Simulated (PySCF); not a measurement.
# C₆H₁₀OSi: a tour of settings

Which settings matter for C₆H₁₀OSi (`COC1=CC(C)=C[SiH2]1`)?

Programs: PySCF 2.14.0, with density-fitted response routines of our own. Each step states its level of theory. These are calculated values for one molecule in the gas phase, unless marked as measured. Atoms are numbered from 0 throughout.

## 1. The starting structure

18 atoms, charge 0, multiplicity 1; geometry from: GFN2-xTB.

Bonds of the start (Å): C0–O1 1.41, O1–C2 1.35, C2–C3 1.34, C3–C4 1.46, C4–C5 1.49, C4–C6 1.35, C6–Si7 1.87, Si7–C2 1.91, C0–H8 1.09, C0–H9 1.09, C0–H10 1.09, C3–H11 1.08, C5–H12 1.09, C5–H13 1.09, C5–H14 1.09, C6–H15 1.08, Si7–H16 1.46, Si7–H17 1.46.

## 2. Nuclear shieldings: PBE0/pcSseg-1

Job settings and geometry (Å):

```
{"job": {"kind": "nmr", "xc": "PBE0", "basis": "pcSseg-1"}, "charge": 0, "multiplicity": 1}
C     -2.832741     0.827350     0.517128
O     -2.283162    -0.389888     0.065718
C     -0.935796    -0.469055    -0.029613
C     -0.019141     0.472044     0.250052
C      1.366990     0.068295     0.040736
C      2.448198     1.058156     0.329456
C      1.565750    -1.186674    -0.403482
Si    -0.075336    -2.062295    -0.624167
H     -3.912824     0.691159     0.525346
H     -2.571291     1.650519    -0.155218
H     -2.484453     1.066020     1.527009
H     -0.227366     1.470192     0.606559
H      3.429661     0.633887     0.132533
H      2.402646     1.371305     1.372706
H      2.317990     1.946752    -0.288427
H      2.555740    -1.571691    -0.585434
H     -0.432997    -2.388185    -2.004964
H     -0.320627    -3.181573     0.285745
```

Level: GIAO PBE0/pcSseg-1 NMR shielding, non-relativistic, gas phase.

The run is started by

```
$ OMP_NUM_THREADS=1 python probes_run.py task.json out
```

The driver reads the jobs from task.json and runs them one after another.

Output:

```text
coarse grid: 15432 points
cycle   1  E = -598.6582819457  dE =  1.101e+00  |g| = 5.694e-01  |ddm| = 3.905e+00
cycle   2  E = -598.6243715890  dE =  3.391e-02  |g| = 7.048e-01  |ddm| = 1.155e+00
cycle   3  E = -598.7303781749  dE = -1.060e-01  |g| = 9.988e-02  |ddm| = 6.701e-01
cycle   4  E = -598.7319948590  dE = -1.617e-03  |g| = 4.478e-02  |ddm| = 1.153e-01
cycle   5  E = -598.7324573254  dE = -4.625e-04  |g| = 1.490e-02  |ddm| = 6.041e-02
cycle   6  E = -598.7325103039  dE = -5.298e-05  |g| = 4.837e-03  |ddm| = 1.780e-02
cycle   7  E = -598.7325158565  dE = -5.553e-06  |g| = 1.135e-03  |ddm| = 4.644e-03
final grid: 144104 points
cycle   8  E = -598.7905144383  dE = -3.678e-05  |g| = 1.148e-02  |ddm| = 4.084e-02
cycle   9  E = -598.7904779008  dE =  3.654e-05  |g| = 1.775e-02  |ddm| = 2.242e-02
cycle  10  E = -598.7905410755  dE = -6.317e-05  |g| = 2.610e-03  |ddm| = 1.556e-02
cycle  11  E = -598.7905426876  dE = -1.612e-06  |g| = 3.928e-04  |ddm| = 2.611e-03
cycle  12  E = -598.7905427165  dE = -2.889e-08  |g| = 1.727e-04  |ddm| = 4.206e-04
cycle  13  E = -598.7905427235  dE = -7.009e-09  |g| = 3.295e-05  |ddm| = 1.732e-04
cycle  14  E = -598.7905427238  dE = -2.697e-10  |g| = 9.630e-06  |ddm| = 5.105e-05
converged SCF energy = -598.7905427238

GIAO shielding tensors (ppm)
atom      isotropic    diamagn.    paramagn.     s11        s22        s33       span
  0 C      128.867     246.309    -117.443     97.782    108.983    179.835     82.053
  1 O      206.375     396.367    -189.991     82.656    206.868    329.602    246.946
  2 C        3.946     258.768    -254.823    -82.531     10.348     84.020    166.550
  3 C       69.158     259.822    -190.664    -17.222     80.786    143.909    161.131
  4 C       18.773     262.075    -243.301   -104.488     19.653    141.155    245.643
  5 C      160.580     245.260     -84.680    145.042    150.268    186.432     41.390
  6 C       78.926     257.778    -178.852    -17.329     99.895    154.212    171.541
  7 Si     399.877     882.017    -482.141    348.860    392.672    458.098    109.238
  8 H       27.565      27.749      -0.184     23.562     26.055     33.079      9.517
  9 H       28.155      30.471      -2.316     25.318     25.873     33.273      7.955
 10 H       28.156      30.289      -2.133     25.323     25.875     33.271      7.948
 11 H       26.205      36.477     -10.272     23.621     24.286     30.707      7.086
 12 H       29.671      28.668       1.003     25.749     28.896     34.368      8.619
 13 H       29.616      28.670       0.946     26.030     27.921     34.898      8.867
 14 H       29.618      28.840       0.778     26.030     27.927     34.897      8.867
 15 H       26.800      32.387      -5.587     25.364     25.958     29.078      3.715
 16 H       27.133      29.407      -2.275     24.167     25.019     32.212      8.046
 17 H       27.134      29.348      -2.215     24.165     25.022     32.214      8.048
```

Wall time 23 s (1 thread of AMD EPYC 9R14, shared host); peak memory 0.85 GiB.

The references, computed at this level on geometries of the same kind, shield at (ppm): 1H TMS 31.72, 13C TMS 186.9, 29Si TMS 349.2, 17O H2O 336.1. Their shielding less the atom's gives the shift. The references are single molecules in the gas phase, so shifts against H2O, NH3, PH3, H3PO4 or CFCl3 are not on the usual liquid scales and can be off by tens of ppm. Atoms listed in one row are averaged.

| atoms | environment | σ (ppm) | δ (ppm) | δ scaled to CDCl3 |
| --- | --- | --- | --- | --- |
| C2 | alkene carbon bearing oxygen | 3.9 | 183.0 | 176.7 |
| C4 | fully substituted alkene carbon | 18.8 | 168.2 | 162.2 |
| C3 | β carbon of an enol-ether or enamine type C=C | 69.2 | 117.8 | 113.0 |
| C6 | alkene CH | 78.9 | 108.0 | 103.5 |
| C0 | methyl carbon bonded to O | 128.9 | 58.1 | 54.8 |
| C5 | allylic methyl carbon | 160.6 | 26.3 | 23.8 |
| H11 | hydrogen on a β carbon of an enol-ether or enamine type C=C | 26.20 | 5.51 | 5.30 |
| H15 | hydrogen on an alkene CH | 26.80 | 4.92 | 4.74 |
| H16, H17 | hydrogen on a silicon bonded to 2 C, in a 5-membered ring | 27.13 | 4.58 | – |
| H8, H9, H10 | hydrogen on a methyl carbon bonded to O | 27.96 | 3.76 | 3.65 |
| H12, H13, H14 | hydrogen on an allylic methyl carbon | 29.64 | 2.08 | 2.07 |
| O1 | ether oxygen | 206.4 | 129.7 | – |
| Si7 | silicon bonded to 2 C, 2 H, in a 5-membered ring | 399.9 | -50.7 | – |

The scaled column applies a straight-line fit of computed shieldings to shifts measured in CDCl3 (root-mean-square error 0.16 ppm for H, 1.9 ppm for C).

The run also stored atomic charges by several schemes (e):

```csv
atoms,Mulliken,IAO,Hirshfeld,ESP fit
C0,-0.04,-0.21,-0.03,-0.02
O1,-0.48,-0.31,-0.11,-0.27
C2,0.00,-0.05,-0.01,0.03
C3,-0.16,-0.27,-0.10,-0.27
C4,-0.31,0.06,0.02,0.28
C5,-0.12,-0.43,-0.12,-0.54
C6,-0.35,-0.50,-0.18,-0.56
Si7,0.75,0.75,0.33,0.47
```

Mayer bond orders: C0–O1 0.91, O1–C2 1.01, C2–C3 1.68, C3–C4 1.06, C4–C5 1.06, C4–C6 1.83, C6–Si7 0.93, Si7–C2 0.85.

Ring of atoms C2, C3, C4, C6, Si7: NICS(0) 0.9, NICS(1) -1.0, NICS(1)zz 4.2 ppm (means of both faces).

## 3. Ultraviolet spectrum: PBE0/def2-SVPD

Same as in step 2 but for these lines:

```diff
@@ -1,2 +1,2 @@
-{"job": {"kind": "nmr", "xc": "PBE0", "basis": "pcSseg-1"}, "charge": 0, "multiplicity": 1}
+{"job": {"kind": "uv", "xc": "PBE0", "basis": "def2-SVPD", "nstates": 6, "ntriplets": 2}, "charge": 0, "multiplicity": 1}
 C     -2.832741     0.827350     0.517128
```

With the program's defaults for keys left out, this is: TDDFT PBE0/def2-SVPD, vertical, gas phase, core orbitals frozen in the response.

Output:

```text
coarse grid: 15432 points
cycle   1  E = -598.3833439288  dE =  1.032e+00  |g| = 5.406e-01  |ddm| = 8.000e+00
cycle   2  E = -598.3472411985  dE =  3.610e-02  |g| = 6.806e-01  |ddm| = 2.182e+00
cycle   3  E = -598.4519687568  dE = -1.047e-01  |g| = 9.416e-02  |ddm| = 1.267e+00
cycle   4  E = -598.4533717287  dE = -1.403e-03  |g| = 4.576e-02  |ddm| = 2.705e-01
cycle   5  E = -598.4538688862  dE = -4.972e-04  |g| = 1.504e-02  |ddm| = 1.440e-01
cycle   6  E = -598.4539246509  dE = -5.576e-05  |g| = 4.583e-03  |ddm| = 4.216e-02
cycle   7  E = -598.4539297555  dE = -5.105e-06  |g| = 1.189e-03  |ddm| = 9.523e-03
final grid: 144104 points
cycle   8  E = -598.5412399439  dE = -4.180e-05  |g| = 1.069e-02  |ddm| = 2.089e-01
cycle   9  E = -598.5412074002  dE =  3.254e-05  |g| = 1.640e-02  |ddm| = 5.226e-02
cycle  10  E = -598.5412648659  dE = -5.747e-05  |g| = 2.477e-03  |ddm| = 3.392e-02
cycle  11  E = -598.5412663599  dE = -1.494e-06  |g| = 3.859e-04  |ddm| = 4.931e-03
cycle  12  E = -598.5412663908  dE = -3.089e-08  |g| = 1.627e-04  |ddm| = 1.134e-03
cycle  13  E = -598.5412663970  dE = -6.215e-09  |g| = 3.682e-05  |ddm| = 4.959e-04
cycle  14  E = -598.5412663974  dE = -3.806e-10  |g| = 9.989e-06  |ddm| = 1.754e-04
converged SCF energy = -598.5412663974

Static polarisability (au): isotropic 101.847, principal 72.159 115.127 118.255

Singlet excitations
state   eV       nm        f      main configurations
  1   4.0441    306.6   0.08186   H->L 0.98
  2   5.2612    235.7   0.00062   H->L+1 0.89, H->L+2 0.09
  3   5.4804    226.2   0.00434   H->L+2 0.86, H->L+1 0.09
  4   5.8257    212.8   0.00020   H-2->L 0.98
  5   6.0769    204.0   0.00967   H->L+3 0.92
  6   6.1667    201.1   0.02640   H-1->L 0.53, H->L+6 0.43

Triplet excitations (Tamm-Dancoff, eV): 2.5686 4.6352
```

Run time: 28 s. Hardware: 1 thread of AMD EPYC 9R14, shared host; peak memory 0.97 GiB.

Frontier orbitals and where they lie:

```
orbital     eV                       atoms
 HOMO−3  -9.00  Si7 23 %, C6 13 %, C2 12 %
 HOMO−2  -8.37  C6 22 %, Si7 19 %, C2 17 %
 HOMO−1  -8.28   C4 21 %, C3 16 %, C6 13 %
   HOMO  -5.89   C6 26 %, C3 19 %, C2 15 %
   LUMO  -0.94   C4 19 %, C2 18 %, C6 15 %
 LUMO+1   0.55  Si7 28 %, H17 8 %, H16 8 %
 LUMO+2   0.68   Si7 19 %, C0 17 %, O1 9 %
```

With each of the 6 states as a Gaussian band of 0.4 eV half-width at 1/e, the curve within the window shown has maxima at 307 nm (ε 3,300), 202 nm (ε 1,500) L/(mol cm). Beyond the last state computed it falls off for lack of states. The curve at chosen wavelengths:

| nm | ε (L/mol/cm) |
| --- | --- |
| 192 | 762 |
| 199 | 1375 |
| 205 | 1409 |
| 212 | 956 |
| 219 | 521 |
| 226 | 306 |
| 232 | 215 |
| 239 | 137 |
| 246 | 80 |
| 252 | 64 |
| 259 | 116 |
| 266 | 301 |
| 273 | 688 |
| 279 | 1195 |
| 286 | 1923 |
| 293 | 2636 |
| 300 | 3142 |
| 306 | 3312 |
| 313 | 3186 |
| 320 | 2788 |
| 326 | 2328 |
| 333 | 1763 |
| 340 | 1253 |
| 347 | 842 |
| 353 | 576 |
| 360 | 356 |

Ground-state properties from the same run:

| property | computed |
| --- | --- |
| dipole moment (D) | 1.70 |
| polarisability (Å³) | 15.09 |
| HOMO–LUMO gap (eV) | 4.95 |
| −ε(HOMO) (eV) | 5.89 |

(Part 1 of 4 ends here.)
